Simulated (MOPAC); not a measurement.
# CH2BBrO (SMILES BrC1BO1) at PM6-D3

Aim: the adiabatic ionisation energy of CH2BBrO at PM6-D3, from 2 runs. 

The calculation is run with MOPAC 23.2.5.

6 further runs of the same task are left out: 6 set aside as unsound or not needed.

## 1. The structure to begin with

The species is CH2BBrO (6 atoms), meant as a singlet with charge 0. As SMILES, `BrC1BO1`. All atoms were displaced at random from a relaxed shape. The run starts from this shape.

Bond lengths: Br1–C2 1.935 Å, C2–B3 1.504 Å, C2–O4 1.479 Å, B3–O4 1.324 Å, C2–H5 1.092 Å, B3–H6 1.174 Å. Angles: Br1–C2–B3 120.8°, Br1–C2–O4 114.4°, B3–C2–O4 52.7°, C2–B3–O4 62.7°, C2–O4–B3 64.6°, Br1–C2–H5 107.9°, B3–C2–H5 130.5°, O4–C2–H5 114.7°, C2–B3–H6 158.4°, O4–B3–H6 138.9°.

## 2. A structure relaxation at PM6-D3

Contents of job.mop:

```
CYCLES=300 MULLIK GRADIENTS SINGLET GNORM=0.01 EF DISP PM6-D3 THREADS=1 AUX(PRECISION=6)
CH2BBrO

Br     1.760338 1     0.576831 1    -1.168363 1
C      0.329787 1    -0.388735 1    -0.294571 1
B     -0.558519 1     0.292098 1     0.709993 1
O     -1.017605 1     0.175346 1    -0.526599 1
H      0.432800 1    -1.446003 1    -0.549114 1
H     -0.903626 1     0.727480 1     1.743803 1
```

Launch:

```bash
$ mopac job.mop
```

job.out:

```text
MOPAC v23.2.5
PM6-D3 CALCULATION RESULTS
[...]
 *  GNORM      - EXIT WHEN GRADIENT NORM DROPS BELOW 0.010
[...]
           Empirical Formula: C H2 O Br B  =     6 atoms
      MOLECULAR POINT GROUP   :   C1
[...]
 CYCLE:     1 TIME:   0.004 TIME LEFT:  2.00D  GRAD.:   137.006 HEAT: -16.10120
[...]
 CYCLE:    33 TIME:   0.004 TIME LEFT:  2.00D  GRAD.:     0.024 HEAT: -20.07885
[...]
     SCF FIELD WAS ACHIEVED
[...]
                              SUM =        -20.07885 KCAL/MOL = FINAL HEAT OF FORMATION
          TOTAL ENERGY            =       -723.70528 EV
          ELECTRONIC ENERGY       =      -1805.29174 EV
          CORE-CORE REPULSION     =       1081.58646 EV
          COSMO AREA              =        105.54 SQUARE ANGSTROMS
          COSMO VOLUME            =         91.56 CUBIC ANGSTROMS
          GRADIENT NORM           =          0.02409          =       0.00983 PER ATOM
          IONIZATION POTENTIAL    =         10.231510 EV
          HOMO LUMO ENERGIES (EV) =        -10.232 -0.346
          NO. OF FILLED LEVELS    =         11
          MOLECULAR WEIGHT        =        120.7402         POINT GROUP:  C1
[...]
                             CARTESIAN COORDINATES
   1   Br        1.757294601     0.587372492    -1.145904287
   2    C        0.342519761    -0.422247378    -0.326894358
   3    B       -0.558661302     0.329689542     0.713145721
   4    O       -1.048247838     0.145507105    -0.552937259
   5    H        0.384799240    -1.479065010    -0.568091039
   6    H       -0.749928135     0.778144459     1.769007289
           Empirical Formula: C H2 O Br B  =     6 atoms
      MOLECULAR POINT GROUP   :   C1
[...]
              NET ATOMIC CHARGES AND DIPOLE CONTRIBUTIONS
  ATOM NO.   TYPE          CHARGE      No. of ELECS.   s-Pop       p-Pop       d-Pop
    1         Br          -0.119434        7.1194     1.98816     5.12404     0.00723
    2          C          -0.126078        4.1261     1.16163     2.96445
    3          B           0.278579        2.7214     1.06078     1.66064
    4          O          -0.342982        6.3430     1.85199     4.49099
    5          H           0.178343        0.8217     0.82166
    6          H           0.131572        0.8684     0.86843
 DIPOLE           X         Y         Z       TOTAL
 POINT-CHG.    -0.380    -0.655     3.352     3.436
 HYBRID        -0.068     0.186    -1.394     1.407
 SUM           -0.448    -0.469     1.958     2.063
[...]
 * JOB ENDED NORMALLY *
[...]
```

Wall time 0.06 s (1 thread of Intel Xeon 6975P-C (Granite Rapids), shared host).

Steps, from the record of the run:

| step | energy from the first frame kept (eV) | largest force (eV/Å) |
| --- | --- | --- |
| 0 | 0.0000 | 4.1054 |
| 2 | -0.1443 | 0.5556 |
| 4 | -0.1567 | 0.2472 |
| 6 | -0.1636 | 0.1900 |
| 8 | -0.1661 | 0.0772 |
| 10 | -0.1695 | 0.1131 |
| 12 | -0.1719 | 0.0642 |
| 14 | -0.1723 | 0.0191 |
| 16 | -0.1725 | 0.0161 |
| 18 | -0.1725 | 0.0045 |
| 20 | -0.1725 | 0.0015 |
| 22 | -0.1725 | 0.0008 |
| 24 | -0.1725 | 0.0008 |
| 26 | -0.1725 | 0.0008 |
| 28 | -0.1725 | 0.0008 |
| 30 | -0.1725 | 0.0008 |
| 32 | -0.1725 | 0.0008 |

After the run. Bond lengths: Br1–C2 1.921 Å, C2–B3 1.568 Å, C2–O4 1.519 Å, B3–O4 1.370 Å, C2–H5 1.085 Å, B3–H6 1.163 Å. Angles: Br1–C2–B3 117.0°, Br1–C2–O4 114.5°, B3–C2–O4 52.7°, C2–B3–O4 61.8°, C2–O4–B3 65.5°, Br1–C2–H5 112.9°, B3–C2–H5 129.6°, O4–C2–H5 111.5°, C2–B3–H6 151.8°, O4–B3–H6 146.3°.

## 3. The doublet cation: a geometry optimisation at PM6-D3

Contents of ch2bbro.mop:

```
DOUBLET UHF CYCLES=300 CHARGE=1 GNORM=0.05 DISP PM6-D3 AUX(PRECISION=6) THREADS=1
CH2BBrO optimise

Br     1.757295 1     0.587372 1    -1.145904 1
C      0.342520 1    -0.422247 1    -0.326894 1
B     -0.558661 1     0.329690 1     0.713146 1
O     -1.048248 1     0.145507 1    -0.552937 1
H      0.384799 1    -1.479065 1    -0.568091 1
H     -0.749928 1     0.778144 1     1.769007 1
```

Launch:

```bash
$ mopac ch2bbro.mop
```

ch2bbro.out:

```text
MOPAC v23.2.5
PM6-D3 CALCULATION RESULTS
[...]
 *  GNORM      - EXIT WHEN GRADIENT NORM DROPS BELOW 0.050
[...]
           Empirical Formula: C H2 O Br B  =     6 atoms
      MOLECULAR POINT GROUP   :   C1
[...]
 CYCLE:     1 TIME:   0.008 TIME LEFT:  2.00D  GRAD.:   116.223 HEAT:  210.3635
[...]
 CYCLE:    47 TIME:   0.004 TIME LEFT:  2.00D  GRAD.:     0.018 HEAT:  165.3065
[...]
     SCF FIELD WAS ACHIEVED
[...]
                              SUM =        165.30650 KCAL/MOL = FINAL HEAT OF FORMATION
          TOTAL ENERGY            =       -715.66134 EV
          ELECTRONIC ENERGY       =      -1785.39534 EV
          CORE-CORE REPULSION     =       1069.73400 EV
          COSMO AREA              =        111.82 SQUARE ANGSTROMS
          COSMO VOLUME            =         95.39 CUBIC ANGSTROMS
          GRADIENT NORM           =          0.01810          =       0.00739 PER ATOM
          IONIZATION POTENTIAL    =         14.256082 EV
          ALPHA SOMO LUMO (EV)    =        -14.256 -5.763
          BETA  SOMO LUMO (EV)    =        -15.710 -5.747
          NO. OF ALPHA ELECTRONS  =         11
          NO. OF BETA  ELECTRONS  =         10
          MOLECULAR WEIGHT        =        120.7402         POINT GROUP:  Cs
[...]
                             CARTESIAN COORDINATES
   1   Br        1.880024455     0.505045392    -1.211972149
   2    C        0.360333278    -0.439922707    -0.882443228
   3    B       -1.147727637     0.583126004     0.950612989
   4    O       -0.489959369     0.035791398     0.071238816
   5    H       -0.002160938    -1.357403590    -1.334584292
   6    H       -1.812402239     1.057662153     1.777014252
           Empirical Formula: C H2 O Br B  =     6 atoms
      MOLECULAR POINT GROUP   :   Cs
[...]
              NET ATOMIC CHARGES AND DIPOLE CONTRIBUTIONS
  ATOM NO.   TYPE          CHARGE      No. of ELECS.   s-Pop       p-Pop       d-Pop
    1         Br           0.161040        6.8390     1.98250     4.84836     0.00810
    2          C           0.018906        3.9811     1.17320     2.80789
    3          B           0.742382        2.2576     1.06711     1.19050
    4          O          -0.324994        6.3250     1.55120     4.77379
    5          H           0.228939        0.7711     0.77106
    6          H           0.173727        0.8263     0.82627
 DIPOLE           X         Y         Z       TOTAL
 POINT-CHG.    -8.626     0.107     6.078    10.553
 HYBRID         0.608     0.134    -0.321     0.700
 SUM           -8.018     0.241     5.757     9.874
[...]
                    (S**2)  =    0.754054
[...]
 * JOB ENDED NORMALLY *
[...]
```

Wall time 0.1 s (1 thread of Intel Xeon 6975P-C (Granite Rapids), shared host).

The path in brief:

| step | energy from the first frame kept (eV) | largest force (eV/Å) |
| --- | --- | --- |
| 0 | 0.0000 | 3.4458 |
| 2 | -0.7886 | 4.2389 |
| 4 | -1.2439 | 2.7406 |
| 6 | -1.3988 | 1.2893 |
| 8 | -1.4847 | 0.8179 |
| 10 | -1.6468 | 1.0835 |
| 12 | -1.7500 | 1.0065 |
| 14 | -1.8027 | 0.6006 |
| 16 | -1.8289 | 0.3474 |
| 18 | -1.8562 | 0.5522 |
| 20 | -1.8766 | 0.3722 |
| 22 | -1.9028 | 0.5596 |
| 24 | -1.9145 | 0.4509 |
| 26 | -1.9417 | 0.1855 |
| 28 | -1.9492 | 0.3166 |
| 30 | -1.9526 | 0.2311 |
| 32 | -1.9538 | 0.0233 |
| 34 | -1.9538 | 0.0073 |
| 36 | -1.9538 | 0.0051 |
| 38 | -1.9538 | 0.0033 |
| 40 | -1.9539 | 0.0067 |
| 42 | -1.9539 | 0.0032 |
| 44 | -1.9539 | 0.0019 |
| 46 | -1.9539 | 0.0005 |

After the run. Bond lengths: Br1–C2 1.820 Å, C2–O4 1.363 Å, B3–O4 1.227 Å, C2–H5 1.085 Å, B3–H6 1.162 Å. Angles: Br1–C2–O4 117.8°, C2–O4–B3 172.4°, Br1–C2–H5 130.0°, O4–C2–H5 112.2°, O4–B3–H6 177.0°.

## 4. What came out

At PM6-D3:

| quantity | value |
| --- | --- |
| run 1, PM6-D3: total energy at the end | -26.59568 Eh |
| run 1, PM6-D3: dipole moment | 2.06 D |
| run 1, PM6-D3: HOMO energy | -10.23 eV |
| run 1, PM6-D3: LUMO energy | -0.35 eV |
| run 1, PM6-D3: HOMO–LUMO gap | 9.89 eV |
| run 1, PM6-D3: dispersion energy | -4.03 kJ/mol |
| run 1, PM6-D3: heat of formation | -20.1 kcal/mol |
| doublet cation: total energy at the end | -26.30007 Eh |
| doublet cation: HOMO energy (over α and β) | -14.26 eV |
| doublet cation: LUMO energy (over α and β) | -5.76 eV |
| doublet cation: dispersion energy | -4.49 kJ/mol |
| doublet cation: heat of formation | 165.3 kcal/mol |
| doublet cation: ⟨S²⟩ | 0.754 |
| adiabatic ionisation energy (to the doublet cation, no zero-point term) | 8.039 eV |

The adiabatic ionisation energy (to the doublet cation, no zero-point term) is 8.04 eV (776 kJ/mol). The second species lost a bond as it relaxed, so this leads to another structure. The optimisation (run 1, PM6-D3) took 32 steps and changed the energy by -0.172 eV. Mulliken charges (run 1, PM6-D3) run from -0.40 on O4 to +0.33 on B3. The optimisation (doublet cation) took 46 steps and changed the energy by -1.954 eV. Bonds broke or formed on the way.
